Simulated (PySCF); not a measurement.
# WNF3 (SMILES [N]#[W]([F])([F])[F]) at HF/def2-SVP (core potential)

Aim: the vertical ionisation energy of WNF3 at HF/def2-SVP (core potential), from 2 runs. The job is set up through a Python script.

The calculation is run with PySCF 2.14.0.

### Step 1. The structure to begin with

WNF3 has 5 atoms, charge 0, and is taken as a singlet. SMILES: `[N]#[W]([F])([F])[F]`. The shape comes from GFN2-xTB, which is rough for such elements, and wasn't checked as a minimum.

Bond lengths: W1–N2 1.778 Å, W1–F3 1.869 Å, W1–F4 1.868 Å, W1–F5 1.869 Å. Angles: N2–W1–F3 114.3°, N2–W1–F4 103.6°, N2–W1–F5 114.3°, F3–W1–F4 84.1°, F3–W1–F5 131.4°, F4–W1–F5 84.0°.

### Step 2. A single-point energy at HF/def2-SVP (core potential)

The input, job.py:

```python
from pyscf import gto

mol = gto.M(
    atom=[
    ('W', (0.176920, -0.304690, 0.116800)),
    ('N', (-0.011440, 0.019940, 1.855180)),
    ('F', (1.725110, 0.419320, -0.638830)),
    ('F', (-0.667190, 1.151090, -0.695190)),
    ('F', (-1.223390, -1.285660, -0.637970)),
],
    ecp={'W': 'def2-svp'},
    max_memory=1860,
    spin=0,
    basis='def2-svp',
    verbose=3,
)

myscf = mol.RHF()
myscf.conv_tol = 1e-10
myscf.kernel()
if not myscf.converged:
    myscf = myscf.newton().run(myscf.mo_coeff, myscf.mo_occ)

e_tot = myscf.e_tot
print('Final energy', e_tot)
```

The run is started by

```
OMP_NUM_THREADS=1 python job.py
```

Output:

```text
converged SCF energy = -418.890626795252
Final energy -418.8906267952524
```

It took 2.2 s on 1 thread of Arm Neoverse V1, shared host; peak memory 0.18 GiB.

### Step 3. The doublet cation, same level

The input, calc.py:

```python
from pyscf import gto, scf

mol = gto.M(
    atom='''
W      0.176920    -0.304690     0.116800
N     -0.011440     0.019940     1.855180
F      1.725110     0.419320    -0.638830
F     -0.667190     1.151090    -0.695190
F     -1.223390    -1.285660    -0.637970
''',
    spin=1,
    charge=1,
    verbose=3,
    basis='def2-svp',
    ecp={'W': 'def2-svp'},
    max_memory=1860,
)

mf = scf.UHF(mol)
mf.conv_tol = 1e-10
mf.kernel()
if not mf.converged:
    mf = mf.newton().run(mf.mo_coeff, mf.mo_occ)

e_final = mf.e_tot
print('E = %.10f Eh' % e_final)
```

The run is started by

```
OMP_NUM_THREADS=1 python calc.py
```

Output:

```text
SCF not converged.
SCF energy = -418.493734274113 after 50 cycles  <S^2> = 0.83156589  2S+1 = 2.0799672
converged SCF energy = -418.493735524063  <S^2> = 0.83033071  2S+1 = 2.0787792
E = -418.4937355241 Eh
```

It took 9.3 s on 1 thread of Arm Neoverse V1, shared host; peak memory 0.18 GiB.

### Step 4. What came out

Level: HF/def2-SVP (core potential).

| quantity | value |
| --- | --- |
| singlet WNF3: total energy | -418.89063 Eh |
| singlet WNF3: dipole moment | 4.51 D |
| singlet WNF3: HOMO energy | -12.36 eV |
| singlet WNF3: LUMO energy | -1.24 eV |
| singlet WNF3: HOMO–LUMO gap | 11.12 eV |
| doublet cation: total energy | -418.49374 Eh |
| doublet cation: HOMO energy (highest over α and β) | -20.00 eV |
| doublet cation: LUMO energy (lowest over α and β) | -9.13 eV |
| doublet cation: ⟨S²⟩ | 0.830 |
| vertical ionisation energy (to the doublet cation) | 10.800 eV |

**Reading.** The vertical ionisation energy comes to 10.80 eV (1042 kJ/mol). The negative HOMO energy of the first species, 12.36 eV, lies 1.56 eV above that difference. Mulliken charges (singlet WNF3) run from -0.49 on F5 to +1.77 on W1. Mulliken charges (doublet cation) run from -0.38 on F5 to +2.20 on W1.
